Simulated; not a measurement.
# Sb: one candidate of a structure search, part 2 of 2

Aim: relax a trial structure of Sb and see where it ends.

DFT PBE, scalar-relativistic, plane waves, PAW. The steps go on from the part before.

### Step 4. Relaxation on the finer mesh

The end of the coarse run is made exact in the group found at a tolerance of 0.06 Å and reduced to its primitive cell.

The input, input.yaml:

```yaml
crystal:
  lattice:
    - [2.1748138451, -2.1977007837, 0.0]
    - [2.1748138451, 2.1977007837, 0.0]
    - [0.0, 0.0, 3.1803979687]
  atoms:
    - { symbol: Sb, position: [0.0, 0.0, 0.5] }
basis:
  ecutwfc: 420
kpoints:
  mp_grid: { grid: [18, 18, 18] }
hamiltonian:
  xc: pbe
scf:
  occupations: { method: gaussian, width: 0.1 }
output:
  forces: true
  stress: true
  eigenvalues: true
  write_density: true
  write_potential: true
  elf: true
  volumetric_format: npy
relax:
  adjacent_minimum: "off"
  f_tol: 0.01
  max_steps: 80
  cell: { stress_tol: 0.05 }
```

On the command line:

```console
$ dft run input.yaml --threads 1 --pin off --max-ram 2560MiB --backend cpu --events-out ev --progress --plain --runs-dir out
```

Log:

```text
Warning: RAYON_NUM_THREADS=1 ignored (pool sized by the plan → 1); use --threads N
Engine: dft, x86_64-unknown-linux-gnu
Pseudopotentials: kind: paw
Pseudopotential: Sb, paw, valence charge 15, recommended cutoff 420 eV (normal), Sb.paw
Functional definition: PBE
  parameter kappa = 0.804
  parameter beta = 0.06672455060314922
  exchange = pbe_x(kappa = kappa, mu = beta*pi^2/3)
  correlation = pbe_c(beta = beta)
Crystal: 1 atoms, lattice volume = 30.402 Å³
Basis set: ecut = 420 eV, 599 PW (Γ), exchange–correlation on 48×48×48 points (8 copies of the dense FFT grid, shifted against one another)
Bands: 12, of which v1, the nominal top of the filled ones, is band 8 counted from 1 (7 counted from 0)
Symmetry: 8 space group operations
Space group: Cmmm (ITA 65), of the structure as read, at distance tolerance 3.1e-5 Å
k-points: 910 of 5832
Non-local potential: Sb, projectors of the file, l = 0: 2, l = 1: 2, l = 2: 2, l = 3: 2
PAW form: soft (Blöchl's): semilocal exchange-correlation on the pseudo side does not see the compensation charge
PAW one-centre angular grid: Sb, 590 points (default); XC on 64 Gauss nodes
Initial density: superposition of atomic densities (neutral atoms: chi_scale 0, normalization atom), corrected by the library's trained network
Initial wavefunctions: pseudopotential atomic-orbital guess
Functional: x = pbe(κ = 0.804, μ = 0.2195149727645171), c = pbe(β = 0.06672455060314922)
SCF iter   1: F=—  HF=-6484.436507 eV  |F-HF|=—  |Δ(HF+E_count)|=         —  Δρ=5.24e-4  dr2=3.80e-5  ethr=1.77e-3  ⟨swp⟩=5.1  Hψ=64114  notcnv=0
preconditioner: auto → none  [metal: Δε(μ)=0.004 eV  Ē_g=12.075 eV  σ=0.100 eV  W_gap=0.02  n_scr=6 (ndim 8)  ℏωp=15.1 eV  f_vac=0.002  D(μ)=0.49/eV (n_scr^D=0)  sad-step TF]
SCF iter   2: F=—  HF=-6484.435722 eV  |F-HF|=—  |Δ(HF+E_count)|=   7.85e-4  Δρ=2.74e-4  dr2=1.67e-5  ethr=2.54e-7  ⟨swp⟩=3.0  Hψ=26382  notcnv=0
SCF iter   3: F=—  HF=-6484.435753 eV  |F-HF|=—  |Δ(HF+E_count)|=   3.18e-5  Δρ=1.56e-4  dr2=4.67e-6  ethr=1.12e-7  ⟨swp⟩=2.0  Hψ=17375  notcnv=0
SCF iter   4: F=—  HF=-6484.435753 eV  |F-HF|=—  |Δ(HF+E_count)|=   1.60e-7  Δρ=6.16e-5  dr2=8.12e-7  ethr=3.11e-8  ⟨swp⟩=3.0  Hψ=17483  notcnv=0
iter 5 did not close the SCF: its close was put off for the readings that it lacked (scf_convergence_deferred on its scf_iter line)
SCF iter   5: F=-6484.435753 eV  HF=-6484.435753 eV  |F-HF|=2.28e-8  |Δ(HF+E_count)|=   4.27e-7  Δρ=1.02e-5  dr2=1.76e-8  ethr=5.41e-9  ⟨swp⟩=2.0  Hψ=17363  notcnv=0
SCF iter   6: F=-6484.435753 eV  HF=-6484.435753 eV  |F-HF|=7.28e-12  |Δ(HF+E_count)|=   1.07e-8  Δρ=7.92e-7  dr2=1.44e-10  ethr=1.18e-10  ⟨swp⟩=7.8  Hψ=66159  notcnv=0
SCF 1 converged in 6 iterations: F = -6484.435753 eV  dr2 = 1.44e-10
relax step   1: F+E_penalty+E_count = -6484.43575276 eV  Δ(F+E_penalty+E_count) = +0.000e0 eV  max|allowed force component| = 0.000e0 eV/Å  Δτ_max = 0.0000 Å  P = -0.568 GPa  Ω = 30.402 Å³  (6 SCF iters, dr2 threshold 1.00e-7 eV, accepted)
Crystal: 1 atoms, lattice volume = 29.913 Å³
Basis set: ecut = 420 eV, 591 PW (Γ), exchange–correlation on 48×48×48 points (8 copies of the dense FFT grid, shifted against one another)
Initial density: handed on by an earlier stage of this run
Initial wavefunctions: those handed on with the density
iter 1 solved again at ethr=5.69e-7 eV; its pass at ethr=3.10e-3 eV (dr2=8.53e-5 eV) is discarded
SCF iter   1: F=—  HF=-6484.441790 eV  |F-HF|=—  |Δ(HF+E_count)|=         —  Δρ=5.42e-4  dr2=8.65e-5  ethr=5.69e-7  ⟨swp⟩=1.8  Hψ=101135  notcnv=0
preconditioner: auto → none  [metal: Δε(μ)=0.024 eV  Ē_g=12.172 eV  σ=0.100 eV  W_gap=0.13  n_scr=6 (ndim 8)  ℏωp=15.2 eV  f_vac=0.001  D(μ)=0.48/eV (n_scr^D=0)]
SCF iter   2: F=—  HF=-6484.441809 eV  |F-HF|=—  |Δ(HF+E_count)|=   1.87e-5  Δρ=2.69e-4  dr2=1.98e-5  ethr=5.69e-7  ⟨swp⟩=1.0  Hψ=10922  notcnv=0
SCF iter   3: F=—  HF=-6484.441818 eV  |F-HF|=—  |Δ(HF+E_count)|=   9.12e-6  Δρ=3.11e-5  dr2=1.62e-7  ethr=1.32e-7  ⟨swp⟩=1.9  Hψ=12279  notcnv=0
SCF iter   4: F=-6484.441818 eV  HF=-6484.441818 eV  |F-HF|=1.51e-9  |Δ(HF+E_count)|=   4.26e-8  Δρ=5.82e-6  dr2=7.11e-9  ethr=6.67e-10  ⟨swp⟩=9.7  Hψ=74280  notcnv=0
SCF 2 converged in 4 iterations: F = -6484.441818 eV  dr2 = 7.11e-9
relax step   2: F+E_penalty+E_count = -6484.44181777 eV  Δ(F+E_penalty+E_count) = -6.065e-3 eV  max|allowed force component| = 0.000e0 eV/Å  Δτ_max = 0.0000 Å  P = +0.282 GPa  Ω = 29.913 Å³  energy of the carried Pulay correction = +1.020e-4 eV  (4 SCF iters, dr2 threshold 1.00e-7 eV, accepted)
Crystal: 1 atoms, lattice volume = 30.114 Å³
Basis set: ecut = 420 eV, 607 PW (Γ), exchange–correlation on 48×48×48 points (8 copies of the dense FFT grid, shifted against one another)
iter 1 solved again at ethr=1.33e-7 eV; its pass at ethr=3.10e-3 eV (dr2=2.00e-5 eV) is discarded
SCF iter   1: F=—  HF=-6484.441951 eV  |F-HF|=—  |Δ(HF+E_count)|=         —  Δρ=1.47e-4  dr2=7.34e-6  ethr=1.33e-7  ⟨swp⟩=3.1  Hψ=93185  notcnv=0
preconditioner: auto → none  [metal: Δε(μ)=0.011 eV  Ē_g=12.133 eV  σ=0.100 eV  W_gap=0.06  n_scr=6 (ndim 8)  ℏωp=15.1 eV  f_vac=0.002  D(μ)=0.48/eV (n_scr^D=0)]
SCF iter   2: F=—  HF=-6484.441954 eV  |F-HF|=—  |Δ(HF+E_count)|=   3.10e-6  Δρ=7.24e-5  dr2=1.68e-6  ethr=4.89e-8  ⟨swp⟩=1.0  Hψ=10921  notcnv=0
SCF iter   3: F=-6484.441954 eV  HF=-6484.441954 eV  |F-HF|=8.65e-9  |Δ(HF+E_count)|=   5.81e-7  Δρ=1.03e-5  dr2=1.73e-8  ethr=6.67e-10  ⟨swp⟩=8.4  Hψ=73237  notcnv=0
SCF 3 converged in 3 iterations: F = -6484.441954 eV  dr2 = 1.73e-8
relax step   3: F+E_penalty+E_count = -6484.44195428 eV  Δ(F+E_penalty+E_count) = -1.365e-4 eV  max|allowed force component| = 0.000e0 eV/Å  Δτ_max = 0.0000 Å  P = -0.088 GPa  Ω = 30.114 Å³  energy of the carried Pulay correction = +6.095e-5 eV  (3 SCF iters, dr2 threshold 1.00e-7 eV, accepted)
Crystal: 1 atoms, lattice volume = 30.067 Å³
iter 1 solved again at ethr=8.94e-9 eV; its pass at ethr=3.10e-3 eV (dr2=1.34e-6 eV) is discarded
SCF iter   1: F=—  HF=-6484.441999 eV  |F-HF|=—  |Δ(HF+E_count)|=         —  Δρ=3.80e-5  dr2=4.09e-7  ethr=8.94e-9  ⟨swp⟩=3.1  Hψ=94251  notcnv=0
preconditioner: auto → none  [metal: Δε(μ)=0.035 eV  Ē_g=12.142 eV  σ=0.100 eV  W_gap=0.19  n_scr=6 (ndim 8)  ℏωp=15.1 eV  f_vac=0.002  D(μ)=0.48/eV (n_scr^D=0)]
SCF iter   2: F=—  HF=-6484.442001 eV  |F-HF|=—  |Δ(HF+E_count)|=   2.11e-6  Δρ=1.94e-5  dr2=1.01e-7  ethr=2.73e-9  ⟨swp⟩=1.0  Hψ=10920  notcnv=0
SCF iter   3: F=-6484.442001 eV  HF=-6484.442001 eV  |F-HF|=9.09e-11  |Δ(HF+E_count)|=   4.71e-8  Δρ=1.11e-6  dr2=2.01e-10  ethr=5.62e-10  ⟨swp⟩=9.2  Hψ=62817  notcnv=0
SCF 4 converged in 3 iterations: F = -6484.442001 eV  dr2 = 2.01e-10
relax step   4: F+E_penalty+E_count = -6484.44200130 eV  Δ(F+E_penalty+E_count) = -4.702e-5 eV  max|allowed force component| = 0.000e0 eV/Å  Δτ_max = 0.0000 Å  P = -0.003 GPa  Ω = 30.067 Å³  energy of the carried Pulay correction = +7.044e-5 eV  (3 SCF iters, dr2 threshold 8.42e-8 eV, accepted)
Initial wavefunctions: pseudopotential atomic-orbital guess (no wavefunctions were taken with the density)
iter 1 solved again at ethr=3.95e-8 eV; its pass at ethr=3.10e-3 eV (dr2=5.93e-6 eV) is discarded
SCF iter   1: F=—  HF=-6484.441927 eV  |F-HF|=—  |Δ(HF+E_count)|=         —  Δρ=2.19e-5  dr2=1.70e-8  ethr=3.95e-8  ⟨swp⟩=3.7  Hψ=95585  notcnv=0
SCF iter   2: F=—  HF=-6484.441928 eV  |F-HF|=—  |Δ(HF+E_count)|=   1.67e-6  Δρ=1.10e-5  dr2=4.05e-9  ethr=1.13e-10  ⟨swp⟩=2.5  Hψ=16810  notcnv=0
SCF iter   3: F=—  HF=-6484.441928 eV  |F-HF|=—  |Δ(HF+E_count)|=   2.03e-8  Δρ=6.24e-7  dr2=6.34e-11  ethr=2.70e-11  ⟨swp⟩=2.3  Hψ=17068  notcnv=0
SCF iter   4: F=-6484.441928 eV  HF=-6484.441928 eV  |F-HF|=0.00e0  |Δ(HF+E_count)|=    0.00e0  Δρ=1.46e-7  dr2=1.85e-12  ethr=1.00e-12  ⟨swp⟩=7.3  Hψ=55211  notcnv=0
SCF 5 converged in 4 iterations: F = -6484.441928 eV  dr2 = 1.85e-12
relax step   5: F+E_penalty+E_count = -6484.44192838 eV  Δ(F+E_penalty+E_count) = +7.292e-5 eV  max|allowed force component| = 0.000e0 eV/Å  Δτ_max = 0.0000 Å  P = -0.002 GPa  Ω = 30.067 Å³  stress off target by 3.01e-2 GPa  SCF on the basis re-selected at this cell (its energy is not comparable with the rows above)  (4 SCF iters)
basis re-selected at this cell: Δ(F+E_penalty+E_count) = +7.292e-5 eV, ΔP = +0.000 GPa vs the last step (what re-selecting the basis moved, of the pressure what is left beyond the Pulay correction that the steps carried, after the strain that the cell walked since its last selection, with what the two solves' SCF thresholds leave and, on support functions, any second-order correction that the steps lacked; it is no measure of the basis error at this ecutwfc). This SCF's stress stands 3.01e-2 GPa from its target on what of the cell is left free (relax.cell.stress_tol is 5.00e-2 GPa) and its largest allowed force component is 0.00e0 eV/Å (relax.f_tol is 1.00e-2 eV/Å): within both
SCF converged after 4 iterations
Free energy (F): -6484.441928 eV
Harris-Foulkes:  -6484.441928 eV  (|F-HF|=0.00e0)
Internal energy: -6484.439517 eV  (E = F + TS)
E sigma→0 (E₀):  -6484.440723 eV
Entropy (-TS):   -0.002411 eV (-2.411 meV/atom)
Fermi energy:    9.884874 eV
--- Per-component energies (eV) ---
  E_band       = -168.575946
  E_kinetic    = 206.477811
  E_local      = -1575.784882  (includes V_loc(G=0)·N_el)
  E_nonlocal   = 362.027184
  E_hartree    = 714.429414
  E_xc         = -138.288911
  E_vxc        = -96.044622  (∫ρ·V_xc dr)
  E_paw        = -4575.172601  (= ΣΔE_a)
  E_vpaw       = -494.110246  (= ΣTr[D̂ρ^β])
  E_aug_tail   = -0.000002  (compensation charges beyond the density's cutoff)
  E_ewald      = -1478.127530
  E_smearing   = -0.002411  (= −TS)
  E_closure    = -0.000000  (closes the sum)
  Σ components = -6484.441928   (vs F -6484.441928, Δ=0.00e0)
--- Forces (eV/Å), atoms counted from 1 ---
  atom   1  Sb    -0.00000000     0.00000000     0.00000000
  max |Σ_I F_I| component: 1.23e-32 eV/Å
--- Stress (GPa, compression-positive) ---
        0.015402       0.000000       0.000000
        0.000000      -0.030115       0.000000
        0.000000       0.000000       0.007552
  P = ⅓ Tr σ = -0.0024 GPa (-0.024 kbar)
--- Band table (eV; the first three rows and the last of 910) ---
  k-point 0: bands = ["-19.3316", "-19.3315", "-19.1612", "-19.1612", "-19.1611", "-2.4731", "13.0973", "13.1051", "13.1055", "16.9558", "16.9576", "18.0636"]
  k-point 1: bands = ["-19.3313", "-19.3270", "-19.1625", "-19.1625", "-19.1611", "-2.4286", "12.4944", "13.1412", "13.1493", "16.9933", "17.3651", "18.3831"]
  k-point 2: bands = ["-19.3307", "-19.3138", "-19.1663", "-19.1662", "-19.1608", "-2.2959", "11.2499", "13.2708", "13.2789", "17.1057", "17.7375", "19.6026"]
  k-point 909: bands = ["-19.2524", "-19.2522", "-19.2521", "-19.0882", "-19.0881", "5.2704", "8.2447", "8.2526", "8.2644", "14.7429", "14.7553", "14.7656"]
--- Relaxed structure (4 steps of the walk, 4 accepted, 1 SCFs on fresh bases) ---
  F+E_penalty+E_count = -6484.44192838 eV   max|allowed force component| = 0.000e0 eV/Å   (the final SCF, on the basis selected at the relaxed cell)
  cell:  # Å, volume = 30.0671 Å³
    - [2.196944564268551, -2.2008098826472042, 0.0]
    - [2.196944564268551, 2.2008098826472042, 0.0]
    - [0.0, 0.0, 3.109284568390175]
  atoms:
    - { symbol: Sb, position: [0.0, 0.0, 0.49999999999999994] }
```

Run time: 1.8 min. Hardware: 1 thread of AMD EPYC 7R43 (Zen 3), shared host; peak memory 0.67 GiB.

The steps of the relaxation:

```csv
step,E - E(step 1) (eV/cell),largest force component (eV/Å),pressure (GPa),volume (Å³)
1,0.0000,0.0000,-0.57,30.40
2,-0.0061,0.0000,0.28,29.91
3,-0.0062,0.0000,-0.09,30.11
4,-0.0062,0.0000,0.00,30.07
5,-0.0062,0.0000,0.00,30.07
```

Step 1 is the start. Step 5 repeats the geometry before it on a plane-wave basis chosen anew for that cell, so its energy need not be comparable with the rows above.

Lengths and angles in the start's conventional setting:

|  | before | after | change |
| --- | --- | --- | --- |
| a (Å) | 4.350 | 4.394 | +1.0 % |
| b (Å) | 4.395 | 4.402 | +0.1 % |
| c (Å) | 3.180 | 3.109 | -2.2 % |
| volume (Å³/atom) | 30.40 | 30.07 | -1.1 % |
| shortest distance (Å) | 3.092 | 3.109 | +0.6 % |
| space group (0.01 Å) | Cmmm | Cmmm | same |

The run keeps the 8 symmetry operations of the start, so it could not have lowered the symmetry.

Axes a, b and c in the maps are those of this run's conventional cell (a, b, c = 4.394, 4.402, 3.109 Å).

Density in a lattice plane of the grid's cell (edges 4.39 and 4.40 Å, at 0.500 of the third edge), which holds Sb.

Values in e/Å³, 12 rows by 12 columns:
```
10.58  5.10  1.14  0.36  0.16  0.10  0.08  0.10  0.16  0.36  1.14  5.10
 1.79  1.13  0.53  0.28  0.19  0.16  0.16  0.16  0.19  0.28  0.53  1.13
 0.41  0.36  0.28  0.25  0.28  0.36  0.41  0.36  0.28  0.25  0.28  0.36
 0.16  0.16  0.19  0.28  0.53  1.13  1.79  1.13  0.53  0.28  0.19  0.16
 0.08  0.10  0.16  0.36  1.14  5.10 10.58  5.10  1.14  0.36  0.16  0.10
 0.06  0.08  0.16  0.41  1.80 10.61 23.09 10.61  1.80  0.41  0.16  0.08
 0.08  0.10  0.16  0.36  1.14  5.10 10.58  5.10  1.14  0.36  0.16  0.10
 0.16  0.16  0.19  0.28  0.53  1.13  1.79  1.13  0.53  0.28  0.19  0.16
 0.41  0.36  0.28  0.25  0.28  0.36  0.41  0.36  0.28  0.25  0.28  0.36
 1.79  1.13  0.53  0.28  0.19  0.16  0.16  0.16  0.19  0.28  0.53  1.13
10.58  5.10  1.14  0.36  0.16  0.10  0.08  0.10  0.16  0.36  1.14  5.10
23.09 10.61  1.80  0.41  0.16  0.08  0.06  0.08  0.16  0.41  1.80 10.61
```
Columns run along the first of these edges and rows up along the second, over one cell in 12 and 12 even steps from the bottom left corner. Atoms in the plane (fractional): Sb at (0.00, 0.00), Sb at (0.50, 0.50).

ELF in the same plane.

Values, 12 rows by 12 columns:
```
0.01 0.08 0.32 0.44 0.41 0.22 0.16 0.22 0.41 0.44 0.32 0.08
0.26 0.32 0.41 0.52 0.47 0.41 0.40 0.41 0.47 0.52 0.41 0.32
0.41 0.44 0.52 0.55 0.52 0.44 0.41 0.44 0.52 0.55 0.52 0.44
0.40 0.41 0.47 0.52 0.41 0.32 0.26 0.32 0.41 0.52 0.47 0.41
0.16 0.22 0.41 0.44 0.32 0.08 0.01 0.08 0.32 0.44 0.41 0.22
0.09 0.17 0.40 0.41 0.26 0.01 0.00 0.01 0.26 0.41 0.40 0.17
0.16 0.22 0.41 0.44 0.32 0.08 0.01 0.08 0.32 0.44 0.41 0.22
0.40 0.41 0.47 0.52 0.41 0.32 0.26 0.32 0.41 0.52 0.47 0.41
0.41 0.44 0.52 0.55 0.52 0.44 0.41 0.44 0.52 0.55 0.52 0.44
0.26 0.32 0.41 0.52 0.47 0.41 0.40 0.41 0.47 0.52 0.41 0.32
0.01 0.08 0.32 0.44 0.41 0.22 0.16 0.22 0.41 0.44 0.32 0.08
0.00 0.01 0.26 0.41 0.40 0.17 0.09 0.17 0.40 0.41 0.26 0.01
```
Columns run along the first of these edges and rows up along the second, over one cell in 12 and 12 even steps from the bottom left corner. Atoms in the plane (fractional): Sb at (0.00, 0.00), Sb at (0.50, 0.50).

Both are smooth fields of the valence electrons: close to the nuclei they are not physical.

Maxima of ELF outside the ion cores: 0.55 on the Sb–Sb line, 1.6 Å from Sb.

### Step 5. Changed: xc revpbe, pseudopotentials.kind nc, ecutwfc left out

The input, input.yaml:

```yaml
crystal:
  lattice:
    - [2.1969445643, -2.2008098826, 0.0]
    - [2.1969445643, 2.2008098826, 0.0]
    - [0.0, 0.0, 3.1092845684]
  atoms:
    - { symbol: Sb, position: [0.0, 0.0, 0.5] }
kpoints:
  mp_grid: { grid: [18, 18, 18] }
hamiltonian:
  xc: revpbe
  pseudopotentials: { kind: nc }
scf:
  occupations: { method: gaussian, width: 0.1 }
output:
  forces: true
  eigenvalues: true
  stress: true
```

On the command line:

```console
$ dft run input.yaml --threads 1 --pin off --max-ram 2560MiB --backend cpu --events-out ev --progress --plain --runs-dir out
```

Log, cut to the lines that bear on the results:

```text
Warning: RAYON_NUM_THREADS=1 ignored (pool sized by the plan → 1); use --threads N
[...]
Pseudopotentials: kind: nc
Pseudopotential: Sb, nc, valence charge 15, recommended cutoff 1088.45545 eV (normal), Sb.nc.paw
Functional definition: revPBE
[...]
Crystal: 1 atoms, lattice volume = 30.067 Å³
Basis set: ecut = 1088.45545 eV, 2493 PW (Γ), exchange–correlation on 72×72×72 points (8 copies of the dense FFT grid, shifted against one another)
Bands: 12, of which v1, the nominal top of the filled ones, is band 8 counted from 1 (7 counted from 0)
[... 2 set-up lines as earlier in the session ...]
k-points: 910 of 5832
[...]
SCF iter   1: F=—  HF=-2581.283943 eV  |F-HF|=—  |Δ(HF+E_count)|=         —  Δρ=1.20e-2  dr2=3.24e-2  ethr=3.10e-3  ⟨swp⟩=9.1  Hψ=94701  notcnv=0
[...]
SCF iter   6: F=-2581.291570 eV  HF=-2581.291570 eV  |F-HF|=4.72e-9  |Δ(HF+E_count)|=   5.65e-7  Δρ=4.88e-6  dr2=1.13e-8  ethr=6.67e-10  ⟨swp⟩=13.4  Hψ=70443  notcnv=0
[...]
SCF converged after 6 iterations
Free energy (F): -2581.291570 eV
[...]
E sigma→0 (E₀):  -2581.290349 eV
Entropy (-TS):   -0.002443 eV (-2.443 meV/atom)
Fermi energy:    10.245729 eV
[...]
--- Forces (eV/Å), atoms counted from 1 ---
  atom   1  Sb     0.00000000     0.00000000     0.00000000
[...]
--- Stress (GPa, compression-positive) ---
        0.934739       0.000000       0.000000
        0.000000       0.890736       0.000000
        0.000000       0.000000       0.927875
  P = ⅓ Tr σ = 0.9178 GPa (9.178 kbar)
--- Band table (eV; the first three rows and the last of 910) ---
  k-point 0: bands = ["-19.0326", "-19.0325", "-18.8654", "-18.8654", "-18.8653", "-2.1026", "13.4643", "13.4720", "13.4725", "17.2818", "17.2836", "18.4973"]
[...]
```

It took 96 s on 1 thread of AMD EPYC 7R43 (Zen 3), shared host; peak memory 1.1 GiB.

```tsv
run	ending	energy change	pressure (GPa)	gap (eV)	force (eV/Å)	cycles	time
step 4	converged	-	0.0	0.00	0.00	-	1.8 min
variant	converged	not comparable	0.9	0.00	0.00	6	96 s
```

After a change of functional and potentials the difference of the totals has no physical meaning; the pressure goes from 0.0 to 0.9 GPa. The cutoff changed too.

### Step 6. Outcome

The summary covers parts 1 to 2. Changes of volume or cell count from the first structure of part 1.

| quantity | value |
| --- | --- |
| symmetry at the end (tolerance 0.05 Å) | space group Pm-3m (No. 221) |
| conventional cell | a = 3.110 Å, b = 3.110 Å, c = 3.110 Å, α = 90.00°, β = 90.00°, γ = 90.00° |
| volume | 30.07 Å³/atom |
| energy over the standard state | +0.05 eV/atom |
| gap on the mesh | none (metal) |

The symmetry goes from space group Cmmm (No. 65) to space group Pm-3m (No. 221) (read at 0.05 Å; 0.001 Å gives Cmmm (No. 65)), and the volume per atom shrinks by 15.5 % from the first guess. It lies above the element's standard state, so it is metastable at best. No finished test with a distortion of lower symmetry is shown, so the end may be a saddle point. Spin-orbit coupling is left out for Sb.
